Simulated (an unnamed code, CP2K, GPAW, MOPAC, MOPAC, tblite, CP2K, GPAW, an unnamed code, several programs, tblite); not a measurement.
# BeCdO2: cheap methods against density-functional theory

Aim: run BeCdO2 through methods of unlike cost and see what each gets.

Computed with MOPAC, tblite, CP2K, GPAW, the unnamed code (versions at each run) (no spin polarisation, static lattice; gaps from single points on the cell relaxed beforehand with r²SCAN, unless a step's input says otherwise).

### Step 1. Starting point

The structure is trigonal, space group P3m1 (No. 156). The conventional cell has a = 3.050 Å, b = 3.050 Å, c = 5.442 Å, α = 90.00°, β = 90.00°, γ = 120.00°. Around Be (site symmetry 3m) lie 4 O at 1.55 to 1.84 Å. Cd (site symmetry 3m) has 4 O at 2.14 Å as nearest neighbours. O (site symmetry 3m) is surrounded by 1 Be at 1.55 Å and 3 Cd at 2.14 Å. O (site symmetry 3m) is surrounded by 3 Be at 1.84 Å and 1 Cd at 2.14 Å.

As a file:

```cif
data_structure
_symmetry_space_group_name_H-M 'P3m1'
_symmetry_Int_Tables_number 156
_cell_length_a 3.0503
_cell_length_b 3.0503
_cell_length_c 5.4421
_cell_angle_alpha 90.000
_cell_angle_beta 90.000
_cell_angle_gamma 120.000
_cell_volume 43.85
loop_
_atom_site_label
_atom_site_type_symbol
_atom_site_symmetry_multiplicity
_atom_site_Wyckoff_symbol
_atom_site_fract_x
_atom_site_fract_y
_atom_site_fract_z
_atom_site_occupancy
Be1 Be 1 b 0.33333 0.66667 0.01461 1
Cd1 Cd 1 c 0.66667 0.33333 0.52170 1
O1 O 1 b 0.33333 0.66667 0.29861 1
O2 O 1 c 0.66667 0.33333 0.91508 1
```

The structure type (ordered alloy on wurtzite lattice) is imposed and need not be the compound's stable one.

### Step 2. PM6 (semi-empirical, MOPAC 23.2.5)

The gap of PM6 and PM7 is a difference of Hartree-Fock-like orbital energies, with no screening; it often comes out too large, and it hangs on the parameters.

Contents of run.mop:

```
PM6 1SCF GRADIENTS AUX(PRECISION=6) THREADS=1
crystal as a cluster of 4x4x2 conventional cells

Be -0.000000 1 1.761090 1 0.079523 1
Cd 1.525149 1 0.880545 1 2.839166 1
O -0.000000 1 1.761090 1 1.625081 1
O 1.525149 1 0.880545 1 4.979981 1
Be -0.000000 1 1.761090 1 5.521667 1
Cd 1.525149 1 0.880545 1 8.281310 1
O -0.000000 1 1.761090 1 7.067225 1
O 1.525149 1 0.880545 1 10.422125 1
Be -1.525149 1 4.402726 1 0.079523 1
Cd -0.000000 1 3.522180 1 2.839166 1
O -1.525149 1 4.402726 1 1.625081 1
O -0.000000 1 3.522180 1 4.979981 1
Be -1.525149 1 4.402726 1 5.521667 1
Cd -0.000000 1 3.522180 1 8.281310 1
O -1.525149 1 4.402726 1 7.067225 1
O -0.000000 1 3.522180 1 10.422125 1
Be -3.050298 1 7.044361 1 0.079523 1
Cd -1.525149 1 6.163816 1 2.839166 1
O -3.050298 1 7.044361 1 1.625081 1
O -1.525149 1 6.163816 1 4.979981 1
Be -3.050298 1 7.044361 1 5.521667 1
Cd -1.525149 1 6.163816 1 8.281310 1
O -3.050298 1 7.044361 1 7.067225 1
O -1.525149 1 6.163816 1 10.422125 1
Be -4.575447 1 9.685996 1 0.079523 1
Cd -3.050298 1 8.805451 1 2.839166 1
O -4.575447 1 9.685996 1 1.625081 1
O -3.050298 1 8.805451 1 4.979981 1
Be -4.575447 1 9.685996 1 5.521667 1
Cd -3.050298 1 8.805451 1 8.281310 1
O -4.575447 1 9.685996 1 7.067225 1
O -3.050298 1 8.805451 1 10.422125 1
Be 3.050298 1 1.761090 1 0.079523 1
Cd 4.575447 1 0.880545 1 2.839166 1
O 3.050298 1 1.761090 1 1.625081 1
O 4.575447 1 0.880545 1 4.979981 1
Be 3.050298 1 1.761090 1 5.521667 1
Cd 4.575447 1 0.880545 1 8.281310 1
O 3.050298 1 1.761090 1 7.067225 1
O 4.575447 1 0.880545 1 10.422125 1
Be 1.525149 1 4.402726 1 0.079523 1
Cd 3.050298 1 3.522180 1 2.839166 1
O 1.525149 1 4.402726 1 1.625081 1
O 3.050298 1 3.522180 1 4.979981 1
Be 1.525149 1 4.402726 1 5.521667 1
Cd 3.050298 1 3.522180 1 8.281310 1
O 1.525149 1 4.402726 1 7.067225 1
O 3.050298 1 3.522180 1 10.422125 1
Be -0.000000 1 7.044361 1 0.079523 1
Cd 1.525149 1 6.163816 1 2.839166 1
O -0.000000 1 7.044361 1 1.625081 1
O 1.525149 1 6.163816 1 4.979981 1
Be -0.000000 1 7.044361 1 5.521667 1
Cd 1.525149 1 6.163816 1 8.281310 1
O -0.000000 1 7.044361 1 7.067225 1
O 1.525149 1 6.163816 1 10.422125 1
Be -1.525149 1 9.685996 1 0.079523 1
Cd -0.000000 1 8.805451 1 2.839166 1
O -1.525149 1 9.685996 1 1.625081 1
O -0.000000 1 8.805451 1 4.979981 1
Be -1.525149 1 9.685996 1 5.521667 1
Cd -0.000000 1 8.805451 1 8.281310 1
O -1.525149 1 9.685996 1 7.067225 1
O -0.000000 1 8.805451 1 10.422125 1
Be 6.100595 1 1.761090 1 0.079523 1
Cd 7.625744 1 0.880545 1 2.839166 1
O 6.100595 1 1.761090 1 1.625081 1
O 7.625744 1 0.880545 1 4.979981 1
Be 6.100595 1 1.761090 1 5.521667 1
Cd 7.625744 1 0.880545 1 8.281310 1
O 6.100595 1 1.761090 1 7.067225 1
O 7.625744 1 0.880545 1 10.422125 1
Be 4.575447 1 4.402726 1 0.079523 1
Cd 6.100595 1 3.522180 1 2.839166 1
O 4.575447 1 4.402726 1 1.625081 1
O 6.100595 1 3.522180 1 4.979981 1
Be 4.575447 1 4.402726 1 5.521667 1
Cd 6.100595 1 3.522180 1 8.281310 1
O 4.575447 1 4.402726 1 7.067225 1
O 6.100595 1 3.522180 1 10.422125 1
Be 3.050298 1 7.044361 1 0.079523 1
Cd 4.575447 1 6.163816 1 2.839166 1
O 3.050298 1 7.044361 1 1.625081 1
O 4.575447 1 6.163816 1 4.979981 1
Be 3.050298 1 7.044361 1 5.521667 1
Cd 4.575447 1 6.163816 1 8.281310 1
O 3.050298 1 7.044361 1 7.067225 1
O 4.575447 1 6.163816 1 10.422125 1
Be 1.525149 1 9.685996 1 0.079523 1
Cd 3.050298 1 8.805451 1 2.839166 1
O 1.525149 1 9.685996 1 1.625081 1
O 3.050298 1 8.805451 1 4.979981 1
Be 1.525149 1 9.685996 1 5.521667 1
Cd 3.050298 1 8.805451 1 8.281310 1
O 1.525149 1 9.685996 1 7.067225 1
O 3.050298 1 8.805451 1 10.422125 1
Be 9.150893 1 1.761090 1 0.079523 1
Cd 10.676042 1 0.880545 1 2.839166 1
O 9.150893 1 1.761090 1 1.625081 1
O 10.676042 1 0.880545 1 4.979981 1
Be 9.150893 1 1.761090 1 5.521667 1
Cd 10.676042 1 0.880545 1 8.281310 1
O 9.150893 1 1.761090 1 7.067225 1
O 10.676042 1 0.880545 1 10.422125 1
Be 7.625744 1 4.402726 1 0.079523 1
Cd 9.150893 1 3.522180 1 2.839166 1
O 7.625744 1 4.402726 1 1.625081 1
O 9.150893 1 3.522180 1 4.979981 1
Be 7.625744 1 4.402726 1 5.521667 1
Cd 9.150893 1 3.522180 1 8.281310 1
O 7.625744 1 4.402726 1 7.067225 1
O 9.150893 1 3.522180 1 10.422125 1
Be 6.100595 1 7.044361 1 0.079523 1
Cd 7.625744 1 6.163816 1 2.839166 1
O 6.100595 1 7.044361 1 1.625081 1
O 7.625744 1 6.163816 1 4.979981 1
Be 6.100595 1 7.044361 1 5.521667 1
Cd 7.625744 1 6.163816 1 8.281310 1
O 6.100595 1 7.044361 1 7.067225 1
O 7.625744 1 6.163816 1 10.422125 1
Be 4.575447 1 9.685996 1 0.079523 1
Cd 6.100595 1 8.805451 1 2.839166 1
O 4.575447 1 9.685996 1 1.625081 1
O 6.100595 1 8.805451 1 4.979981 1
Be 4.575447 1 9.685996 1 5.521667 1
Cd 6.100595 1 8.805451 1 8.281310 1
O 4.575447 1 9.685996 1 7.067225 1
O 6.100595 1 8.805451 1 10.422125 1
Tv 12.201191 1 0.000000 1 0.000000 1
Tv -6.100595 1 10.566541 1 0.000000 1
Tv 0.000000 1 0.000000 1 10.884288 1
```

Launch:

```
$ mopac run.mop
```

Output, shortened:

```text
[...]
           Empirical Formula: O64 Be32 Cd32  =   128 atoms
[...]
     SCF FIELD WAS ACHIEVED
[...]
                                                       MOPAC v23.2.5 Linux
          FINAL HEAT OF FORMATION =       -738.04911 KCAL/MOL =   -3087.99748 KJ/MOL
          H.o.F. per unit cell    =        -23.06403 KCAL, for 32 unit cells, unit cell = O2 Be1 Cd1
          GRADIENT NORM           =       3208.81343          =       283.62172 PER ATOM
          IONIZATION POTENTIAL    =          6.017317 EV
          HOMO LUMO ENERGIES (EV) =         -6.017 -3.868
          NO. OF FILLED LEVELS    =        256
          MOLECULAR WEIGHT        =       4909.4714         POINT GROUP:  Cs
          VOLUME OF UNIT CELL     =       1403.250 CUBIC ANGSTROMS
          DENSITY                 =          5.810 GRAMS/CC
                              A   =         12.201 ANGSTROMS
                              B   =         12.201 ANGSTROMS
                              C   =         10.884 ANGSTROMS
[...]
                             CARTESIAN COORDINATES
   1   Be       -0.000000000     1.761090000     0.079523000
   2   Cd        1.525149000     0.880545000     2.839166000
   3    O       -0.000000000     1.761090000     1.625081000
   4    O        1.525149000     0.880545000     4.979981000
   5   Be       -0.000000000     1.761090000     5.521667000
   6   Cd        1.525149000     0.880545000     8.281310000
   7    O       -0.000000000     1.761090000     7.067225000
   8    O        1.525149000     0.880545000    10.422125000
   9   Be       -1.525149000     4.402726000     0.079523000
  10   Cd       -0.000000000     3.522180000     2.839166000
  11    O       -1.525149000     4.402726000     1.625081000
  12    O       -0.000000000     3.522180000     4.979981000
  13   Be       -1.525149000     4.402726000     5.521667000
[...]
              NET ATOMIC CHARGES AND DIPOLE CONTRIBUTIONS
  ATOM NO.   TYPE          CHARGE      No. of ELECS.   s-Pop       p-Pop
    1         Be           0.687294        1.3127     0.44503     0.86768
    2         Cd           0.871664        1.1283     0.56320     0.56513
    3          O          -0.800053        6.8001     1.66864     5.13142
    4          O          -0.759043        6.7590     1.76519     4.99385
    5         Be           0.687287        1.3127     0.44503     0.86768
    6         Cd           0.871620        1.1284     0.56322     0.56516
    7          O          -0.799993        6.8000     1.66866     5.13134
    8          O          -0.758980        6.7590     1.76518     4.99380
    9         Be           0.687295        1.3127     0.44503     0.86768
   10         Cd           0.871660        1.1283     0.56320     0.56514
   11          O          -0.800044        6.8000     1.66863     5.13141
   12          O          -0.758993        6.7590     1.76519     4.99380
[...]
 * JOB ENDED NORMALLY *
[...]
```

Wall time 37 s (1 thread of Arm Neoverse N1, shared host); peak memory 0.049 GiB.

Gap 2.15 eV. The 128 atoms of the cluster fold only a few k-points onto the zone centre, so gap and energy may not be converged in the cluster's size.

### Step 3. PM7 (semi-empirical, MOPAC 23.2.5)

Contents of run.mop:

```
PM7 1SCF GRADIENTS AUX(PRECISION=6) THREADS=1
crystal as a cluster of 4x4x2 conventional cells

Be -0.000000 1 1.761090 1 0.079523 1
Cd 1.525149 1 0.880545 1 2.839166 1
O -0.000000 1 1.761090 1 1.625081 1
O 1.525149 1 0.880545 1 4.979981 1
Be -0.000000 1 1.761090 1 5.521667 1
Cd 1.525149 1 0.880545 1 8.281310 1
O -0.000000 1 1.761090 1 7.067225 1
O 1.525149 1 0.880545 1 10.422125 1
Be -1.525149 1 4.402726 1 0.079523 1
Cd -0.000000 1 3.522180 1 2.839166 1
O -1.525149 1 4.402726 1 1.625081 1
O -0.000000 1 3.522180 1 4.979981 1
Be -1.525149 1 4.402726 1 5.521667 1
Cd -0.000000 1 3.522180 1 8.281310 1
O -1.525149 1 4.402726 1 7.067225 1
O -0.000000 1 3.522180 1 10.422125 1
Be -3.050298 1 7.044361 1 0.079523 1
Cd -1.525149 1 6.163816 1 2.839166 1
O -3.050298 1 7.044361 1 1.625081 1
O -1.525149 1 6.163816 1 4.979981 1
Be -3.050298 1 7.044361 1 5.521667 1
Cd -1.525149 1 6.163816 1 8.281310 1
O -3.050298 1 7.044361 1 7.067225 1
O -1.525149 1 6.163816 1 10.422125 1
Be -4.575447 1 9.685996 1 0.079523 1
Cd -3.050298 1 8.805451 1 2.839166 1
O -4.575447 1 9.685996 1 1.625081 1
O -3.050298 1 8.805451 1 4.979981 1
Be -4.575447 1 9.685996 1 5.521667 1
Cd -3.050298 1 8.805451 1 8.281310 1
O -4.575447 1 9.685996 1 7.067225 1
O -3.050298 1 8.805451 1 10.422125 1
Be 3.050298 1 1.761090 1 0.079523 1
Cd 4.575447 1 0.880545 1 2.839166 1
O 3.050298 1 1.761090 1 1.625081 1
O 4.575447 1 0.880545 1 4.979981 1
Be 3.050298 1 1.761090 1 5.521667 1
Cd 4.575447 1 0.880545 1 8.281310 1
O 3.050298 1 1.761090 1 7.067225 1
O 4.575447 1 0.880545 1 10.422125 1
Be 1.525149 1 4.402726 1 0.079523 1
Cd 3.050298 1 3.522180 1 2.839166 1
O 1.525149 1 4.402726 1 1.625081 1
O 3.050298 1 3.522180 1 4.979981 1
Be 1.525149 1 4.402726 1 5.521667 1
Cd 3.050298 1 3.522180 1 8.281310 1
O 1.525149 1 4.402726 1 7.067225 1
O 3.050298 1 3.522180 1 10.422125 1
Be -0.000000 1 7.044361 1 0.079523 1
Cd 1.525149 1 6.163816 1 2.839166 1
O -0.000000 1 7.044361 1 1.625081 1
O 1.525149 1 6.163816 1 4.979981 1
Be -0.000000 1 7.044361 1 5.521667 1
Cd 1.525149 1 6.163816 1 8.281310 1
O -0.000000 1 7.044361 1 7.067225 1
O 1.525149 1 6.163816 1 10.422125 1
Be -1.525149 1 9.685996 1 0.079523 1
Cd -0.000000 1 8.805451 1 2.839166 1
O -1.525149 1 9.685996 1 1.625081 1
O -0.000000 1 8.805451 1 4.979981 1
Be -1.525149 1 9.685996 1 5.521667 1
Cd -0.000000 1 8.805451 1 8.281310 1
O -1.525149 1 9.685996 1 7.067225 1
O -0.000000 1 8.805451 1 10.422125 1
Be 6.100595 1 1.761090 1 0.079523 1
Cd 7.625744 1 0.880545 1 2.839166 1
O 6.100595 1 1.761090 1 1.625081 1
O 7.625744 1 0.880545 1 4.979981 1
Be 6.100595 1 1.761090 1 5.521667 1
Cd 7.625744 1 0.880545 1 8.281310 1
O 6.100595 1 1.761090 1 7.067225 1
O 7.625744 1 0.880545 1 10.422125 1
Be 4.575447 1 4.402726 1 0.079523 1
Cd 6.100595 1 3.522180 1 2.839166 1
O 4.575447 1 4.402726 1 1.625081 1
O 6.100595 1 3.522180 1 4.979981 1
Be 4.575447 1 4.402726 1 5.521667 1
Cd 6.100595 1 3.522180 1 8.281310 1
O 4.575447 1 4.402726 1 7.067225 1
O 6.100595 1 3.522180 1 10.422125 1
Be 3.050298 1 7.044361 1 0.079523 1
Cd 4.575447 1 6.163816 1 2.839166 1
O 3.050298 1 7.044361 1 1.625081 1
O 4.575447 1 6.163816 1 4.979981 1
Be 3.050298 1 7.044361 1 5.521667 1
Cd 4.575447 1 6.163816 1 8.281310 1
O 3.050298 1 7.044361 1 7.067225 1
O 4.575447 1 6.163816 1 10.422125 1
Be 1.525149 1 9.685996 1 0.079523 1
Cd 3.050298 1 8.805451 1 2.839166 1
O 1.525149 1 9.685996 1 1.625081 1
O 3.050298 1 8.805451 1 4.979981 1
Be 1.525149 1 9.685996 1 5.521667 1
Cd 3.050298 1 8.805451 1 8.281310 1
O 1.525149 1 9.685996 1 7.067225 1
O 3.050298 1 8.805451 1 10.422125 1
Be 9.150893 1 1.761090 1 0.079523 1
Cd 10.676042 1 0.880545 1 2.839166 1
O 9.150893 1 1.761090 1 1.625081 1
O 10.676042 1 0.880545 1 4.979981 1
Be 9.150893 1 1.761090 1 5.521667 1
Cd 10.676042 1 0.880545 1 8.281310 1
O 9.150893 1 1.761090 1 7.067225 1
O 10.676042 1 0.880545 1 10.422125 1
Be 7.625744 1 4.402726 1 0.079523 1
Cd 9.150893 1 3.522180 1 2.839166 1
O 7.625744 1 4.402726 1 1.625081 1
O 9.150893 1 3.522180 1 4.979981 1
Be 7.625744 1 4.402726 1 5.521667 1
Cd 9.150893 1 3.522180 1 8.281310 1
O 7.625744 1 4.402726 1 7.067225 1
O 9.150893 1 3.522180 1 10.422125 1
Be 6.100595 1 7.044361 1 0.079523 1
Cd 7.625744 1 6.163816 1 2.839166 1
O 6.100595 1 7.044361 1 1.625081 1
O 7.625744 1 6.163816 1 4.979981 1
Be 6.100595 1 7.044361 1 5.521667 1
Cd 7.625744 1 6.163816 1 8.281310 1
O 6.100595 1 7.044361 1 7.067225 1
O 7.625744 1 6.163816 1 10.422125 1
Be 4.575447 1 9.685996 1 0.079523 1
Cd 6.100595 1 8.805451 1 2.839166 1
O 4.575447 1 9.685996 1 1.625081 1
O 6.100595 1 8.805451 1 4.979981 1
Be 4.575447 1 9.685996 1 5.521667 1
Cd 6.100595 1 8.805451 1 8.281310 1
O 4.575447 1 9.685996 1 7.067225 1
O 6.100595 1 8.805451 1 10.422125 1
Tv 12.201191 1 0.000000 1 0.000000 1
Tv -6.100595 1 10.566541 1 0.000000 1
Tv 0.000000 1 0.000000 1 10.884288 1
```

Launch:

```
$ mopac run.mop
```

Output, shortened:

```text
[...]
           Empirical Formula: O64 Be32 Cd32  =   128 atoms
[...]
     SCF FIELD WAS ACHIEVED
[...]
                                                       MOPAC v23.2.5 Linux
          FINAL HEAT OF FORMATION =      -2332.90080 KCAL/MOL =   -9760.85695 KJ/MOL
          H.o.F. per unit cell    =        -72.90315 KCAL, for 32 unit cells, unit cell = O2 Be1 Cd1
          GRADIENT NORM           =       1480.70894          =       130.87742 PER ATOM
          IONIZATION POTENTIAL    =          9.784904 EV
          HOMO LUMO ENERGIES (EV) =         -9.785 -4.186
          NO. OF FILLED LEVELS    =        256
          MOLECULAR WEIGHT        =       4909.4714         POINT GROUP:  Cs
          VOLUME OF UNIT CELL     =       1403.250 CUBIC ANGSTROMS
          DENSITY                 =          5.810 GRAMS/CC
                              A   =         12.201 ANGSTROMS
                              B   =         12.201 ANGSTROMS
                              C   =         10.884 ANGSTROMS
[...]
              NET ATOMIC CHARGES AND DIPOLE CONTRIBUTIONS
  ATOM NO.   TYPE          CHARGE      No. of ELECS.   s-Pop       p-Pop
    1         Be           0.929598        1.0704     0.42363     0.64677
    2         Cd           0.504135        1.4959     0.43182     1.06404
    3          O          -0.593477        6.5935     1.74256     4.85092
    4          O          -0.840253        6.8403     1.84532     4.99494
    5         Be           0.929594        1.0704     0.42363     0.64678
    6         Cd           0.504138        1.4959     0.43182     1.06404
    7          O          -0.593476        6.5935     1.74256     4.85092
    8          O          -0.840262        6.8403     1.84532     4.99494
    9         Be           0.929600        1.0704     0.42363     0.64677
   10         Cd           0.504138        1.4959     0.43182     1.06404
   11          O          -0.593481        6.5935     1.74256     4.85092
   12          O          -0.840258        6.8403     1.84532     4.99494
[...]
 * JOB ENDED NORMALLY *
[...]
```

Run time: 19 s. Hardware: 1 thread of Arm Neoverse N1, shared host; peak memory 0.049 GiB.

Gap 5.60 eV. The 128 atoms of the cluster fold only a few k-points onto the zone centre, so gap and energy may not be converged in the cluster's size.

Further single points at scaled volumes (the reference cell, shape and fractional coordinates held; logs not shown):

| volume (Å³/atom) | energy (meV/atom, from the lowest) |
| --- | --- |
| 9.65 | 633.4 |
| 10.31 | 329.5 |
| 10.96 | 134.9 |
| 11.62 | 31.7 |
| 12.28 | 0.0 |

A third-order Birch-Murnaghan fit gives V₀ = 12.27 Å³ an atom and B₀ = 268 GPa, with shape and fractional coordinates held.

### Step 4. GFN2-xTB (tight binding, tblite 0.8.0)

Contents of run.py:

```python
import json
from ase import Atoms
from ase.build import make_supercell
from ase.units import Bohr, GPa, Hartree
from tblite.interface import Calculator

atoms = Atoms(['Be', 'Cd', 'O', 'O'],
              cell=[[3.050298, 0.0, -0.0], [-1.525149, 2.641635, -0.0], [-0.0, -0.0, 5.442144]],
              scaled_positions=[[0.333333, 0.666667, 0.014612], [0.666667, 0.333333, 0.5217], [0.333333, 0.666667, 0.29861], [0.666667, 0.333333, 0.915077]],
              pbc=True)
cluster = make_supercell(atoms, [[4, 0, 0], [0, 4, 0], [0, 0, 2]])
calc = Calculator('GFN2-xTB', cluster.numbers, cluster.positions / Bohr, lattice=cluster.cell[:] / Bohr, periodic=cluster.pbc)
calc.set('temperature', 0.02 / Hartree)
calc.set('max-iter', 150)
res = calc.singlepoint()
levels = res.get('orbital-energies') * Hartree
nv = round(res.get('orbital-occupations').sum() / 2)
cells = len(cluster) // len(atoms)
out = {'energy_per_cell': res.get('energy') * Hartree / cells, 'homo': levels[nv - 1], 'lumo': levels[nv],
       'stress': (-res.get('virial') * Hartree / cluster.get_volume() / GPa).tolist(), 'charges': res.get('charges')[:len(atoms)].tolist(), 'electrons': 2 * nv / cells}
json.dump(out, open('results.json', 'w'))
for key, value in out.items():
    print(key, value)
```

Launch:

```
$ python run.py
```

Output:

```text
------------------------------------------------------------
  cycle        total energy    energy error   density error
------------------------------------------------------------
      1     -277.4004736014  -2.7793647E+02   6.9050288E-01
      2     -243.2097847228   3.4190689E+01   6.3457748E-01
      3     -279.0390570469  -3.5829272E+01   7.3647050E-01
      4     -284.8010337765  -5.7619767E+00   6.3603217E-01
      5     -298.3975426363  -1.3596509E+01   3.0531995E-01
      6     -307.1081873058  -8.7106447E+00   6.5521168E-02
      7     -307.0524176000   5.5769706E-02   7.8777906E-02
      8     -307.1603400875  -1.0792249E-01   2.9237000E-02
      9     -307.1622105177  -1.8704302E-03   2.8404492E-02
     10     -307.1187598995   4.3450618E-02   3.3320295E-02
     11     -307.1472606995  -2.8500800E-02   1.8962196E-02
     12     -307.1573652655  -1.0104566E-02   9.8109697E-03
     13     -307.1639030947  -6.5378292E-03   4.0113153E-03
     14     -307.1640883923  -1.8529767E-04   1.7823947E-03
     15     -307.1641479933  -5.9600927E-05   1.8182034E-03
     16     -307.1641232479   2.4745374E-05   1.8762001E-03
     17     -307.1641173481   5.8998104E-06   1.9133365E-03
     18     -307.1641342090  -1.6860946E-05   1.3585660E-03
     19     -307.1641918155  -5.7606463E-05   2.3576589E-04
     20     -307.1641934435  -1.6279962E-06   8.7656407E-05
     21     -307.1641935160  -7.2501223E-08   3.0034710E-05
     22     -307.1641935356  -1.9582103E-08   1.8883609E-05
------------------------------------------------------------

energy_per_cell -261.19885759873824
homo -12.752482862558542
lumo -12.421655811888911
stress [[-8.445654256219676, -6.763842416643649e-05, 9.898889674482e-06], [-6.763842416624368e-05, -8.445709715297188, -4.801998492301262e-06], [9.898889674624045e-06, -4.801998492192576e-06, -14.616865738327038]]
charges [0.770730844089435, 0.4778628547233711, -0.6030759629788371, -0.6455156287040873]
electrons 16.0
```

Gap 0.33 eV; pressure -10.5 GPa. The 128 atoms of the cluster fold only a few k-points onto the zone centre, so gap and energy may not be converged in the cluster's size.

Further single points at scaled volumes (the reference cell, shape and fractional coordinates held; logs not shown):

| volume (Å³/atom) | energy (meV/atom, from the lowest) |
| --- | --- |
| 9.65 | 0.0 |
| 10.31 | 7.3 |
| 10.96 | 39.7 |
| 11.62 | 91.3 |
| 12.28 | 156.0 |

A third-order Birch-Murnaghan fit gives V₀ = 9.81 Å³ an atom and B₀ = 116 GPa, with shape and fractional coordinates held.

[end of part 1 of 2]
